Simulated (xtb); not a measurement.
# GFN1-xTB run of CH2CuNO (Cu(CO)(NH2))

What is the vertical singlet–triplet gap of CH2CuNO (Cu(CO)(NH2)) at GFN1-xTB? 

The calculation is run with xtb 6.7.1.

19 further runs of the same task are left out: 19 set aside as unsound or not needed.

## Step 1: Starting point

The species is CH2CuNO (6 atoms), meant as a singlet with charge 0. As SMILES, `[NH2][Cu]<-[C-]#[O+]`. Geometry: a GFN2-xTB relaxation, a rough one for these elements and not checked as a minimum. This is one conformer, not always the lowest.

Bond lengths: Cu1–C2 1.736 Å, C2–O3 1.145 Å, Cu1–N4 1.745 Å, N4–H5 1.011 Å, N4–H6 1.011 Å. Angles: Cu1–C2–O3 179.9°, C2–Cu1–N4 179.9°, Cu1–N4–H5 126.1°, Cu1–N4–H6 126.2°, H5–N4–H6 107.8°.

## Step 2: Energy and gradient at GFN1-xTB

Input file xtb.inp:

```
$chrg 0
$spin 0
$end
```

Input file input.xyz:

```xyz
6

Cu     0.001000     0.002210     0.301580
C      0.007150     0.003870     2.037920
O      0.008960     0.003470     3.182660
N     -0.004050    -0.001390    -1.443420
H      0.548940    -0.603040    -2.039010
H     -0.562010     0.594880    -2.039720
```

Started as:

```
$ xtb input.xyz --gfn 1 --json --input xtb.inp --grad > input.out 2> xtb.err
```

What it wrote, cut to the lines that bear on the results:

```text
* xtb version 6.7.1
[...]
          :  # basis functions                  26          :
[...]
          :  # electrons                        28          :
[...]
          :  Hamiltonian                  GFN1-xTB          :
[...]
          :  net charge                          0          :
          :  unpaired electrons                  0          :
[...]
   *** convergence criteria satisfied after 12 iterations ***
[...]
         ::                     SUMMARY                     ::
         :::::::::::::::::::::::::::::::::::::::::::::::::::::
         :: total energy             -15.523418208233 Eh    ::
         :: gradient norm              0.038663992409 Eh/a0 ::
         :: HOMO-LUMO gap              1.886983644332 eV    ::
         ::.................................................::
         :: SCC energy               -15.656863314412 Eh    ::
         :: -> electrostatic           0.050088103343 Eh    ::
         :: repulsion energy           0.134794372106 Eh    ::
         :: dispersion energy         -0.001349265926 Eh    ::
         :: halogen bond corr.         0.000000000000 Eh    ::
         :: add. restraining           0.000000000000 Eh    ::
         :: total charge               0.000000000000 e     ::
         :::::::::::::::::::::::::::::::::::::::::::::::::::::
[...]
        14        2.0000           -0.3838378             -10.4448 (HOMO)
        15                         -0.3144924              -8.5578 (LUMO)
[...]
     #   Z sym  total        # sym  WBO       # sym  WBO       # sym  WBO
 ---------------------------------------------------------------------------
     1  29 Cu   2.486 --     2 C    1.129     4 N    1.127     3 O    0.169
     2   6 C    3.405 --     3 O    2.156     1 Cu   1.129     4 N    0.114
     3   8 O    2.385 --     2 C    2.156     1 Cu   0.169
     4   7 N    3.161 --     1 Cu   1.127     6 H    0.931     5 H    0.931
                             2 C    0.114
     5   1 H    0.968 --     4 N    0.931
     6   1 H    0.968 --     4 N    0.931
 ---------------------------------------------------------------------------
[...]
          | TOTAL ENERGY              -15.523418208233 Eh   |
          | GRADIENT NORM               0.038663992409 Eh/α |
          | HOMO-LUMO GAP               1.886983644332 eV   |
           -------------------------------------------------
[...]
```

Standard error:

```text
normal termination of xtb
```

It took 0.043 s on 1 thread of Intel Xeon Platinum 8259CL at 2.50GHz (Skylake/Cascade Lake), shared host.

## Step 3: The triplet, same level

Input file .CHRG:

```
0
```

Input file .UHF:

```
2
```

Input file coord:

```
$coord angs
     0.0010000     0.0022100     0.3015800  Cu
     0.0071500     0.0038700     2.0379200  C
     0.0089600     0.0034700     3.1826600  O
    -0.0040500    -0.0013900    -1.4434200  N
     0.5489400    -0.6030400    -2.0390100  H
    -0.5620100     0.5948800    -2.0397200  H
$end
```

Started as:

```
$ xtb coord --grad --json --gfn 1 > coord.out
```

What it wrote, cut to the lines that bear on the results:

```text
* xtb version 6.7.1
[...]
          :  # basis functions                  26          :
[...]
          :  # electrons                        28          :
[...]
          :  Hamiltonian                  GFN1-xTB          :
[...]
          :  net charge                          0          :
          :  unpaired electrons                  2          :
[...]
   *** convergence criteria satisfied after 14 iterations ***
[...]
         ::                     SUMMARY                     ::
         :::::::::::::::::::::::::::::::::::::::::::::::::::::
         :: total energy             -15.421015339549 Eh    ::
         :: gradient norm              0.113624635201 Eh/a0 ::
         :: HOMO-LUMO gap              0.181162963572 eV    ::
         ::.................................................::
         :: SCC energy               -15.554460445728 Eh    ::
         :: -> electrostatic           0.049885677021 Eh    ::
         :: repulsion energy           0.134794372106 Eh    ::
         :: dispersion energy         -0.001349265926 Eh    ::
         :: halogen bond corr.         0.000000000000 Eh    ::
         :: add. restraining           0.000000000000 Eh    ::
         :: total charge               0.000000000017 e     ::
         :::::::::::::::::::::::::::::::::::::::::::::::::::::
[...]
        15        0.9708           -0.2696335              -7.3371 (HOMO)
        16        0.0292           -0.2629759              -7.1559 (LUMO)
[...]
     #   Z sym  total        # sym  WBO       # sym  WBO       # sym  WBO
 ---------------------------------------------------------------------------
     1  29 Cu   2.376 --     2 C    1.225     4 N    0.973     3 O    0.130
     2   6 C    3.316 --     3 O    2.049     1 Cu   1.225
     3   8 O    2.194 --     2 C    2.049     1 Cu   0.130
     4   7 N    2.873 --     1 Cu   0.973     6 H    0.932     5 H    0.932
     5   1 H    0.969 --     4 N    0.932
     6   1 H    0.969 --     4 N    0.932
 ---------------------------------------------------------------------------
[...]
          | TOTAL ENERGY              -15.421015339549 Eh   |
          | GRADIENT NORM               0.113624635201 Eh/α |
          | HOMO-LUMO GAP               0.181162963572 eV   |
           -------------------------------------------------
[...]
```

Standard error:

```text
normal termination of xtb
```

Run time: 0.043 s. Hardware: 1 thread of Intel Xeon Platinum 8259CL at 2.50GHz (Skylake/Cascade Lake), shared host.

## Step 4: Outcome

Level: GFN1-xTB.

| quantity | value |
| --- | --- |
| singlet: total energy | -15.52342 Eh |
| singlet: dipole moment | 1.87 D |
| singlet: HOMO energy | -10.44 eV |
| singlet: LUMO energy | -8.56 eV |
| singlet: HOMO–LUMO gap | 1.89 eV |
| singlet: dispersion energy | -3.54 kJ/mol |
| singlet: largest force on an atom | 1.739 eV/Å |
| triplet: total energy | -15.42102 Eh |
| triplet: dipole moment | 5.80 D |
| triplet: HOMO energy (partly filled) | -7.34 eV |
| triplet: LUMO energy | -7.16 eV |
| triplet: dispersion energy | -3.54 kJ/mol |
| triplet: largest force on an atom | 5.043 eV/Å |
| vertical energy of the triplet above the singlet | 2.787 eV |

The method runs without spin polarisation, so open shells lack the exchange term that lowers high spin: such gaps come out too high and can have the wrong sign. The largest force (singlet) is 1.74 eV/Å: the shape isn't a stationary point for this species at this level. At this shape the triplet lies 2.79 eV (64 kcal/mol) above the singlet. Mulliken charges (singlet) run from -0.58 on N4 to +0.34 on C2. Mulliken charges (triplet) run from -0.53 on N4 to +0.33 on Cu1.
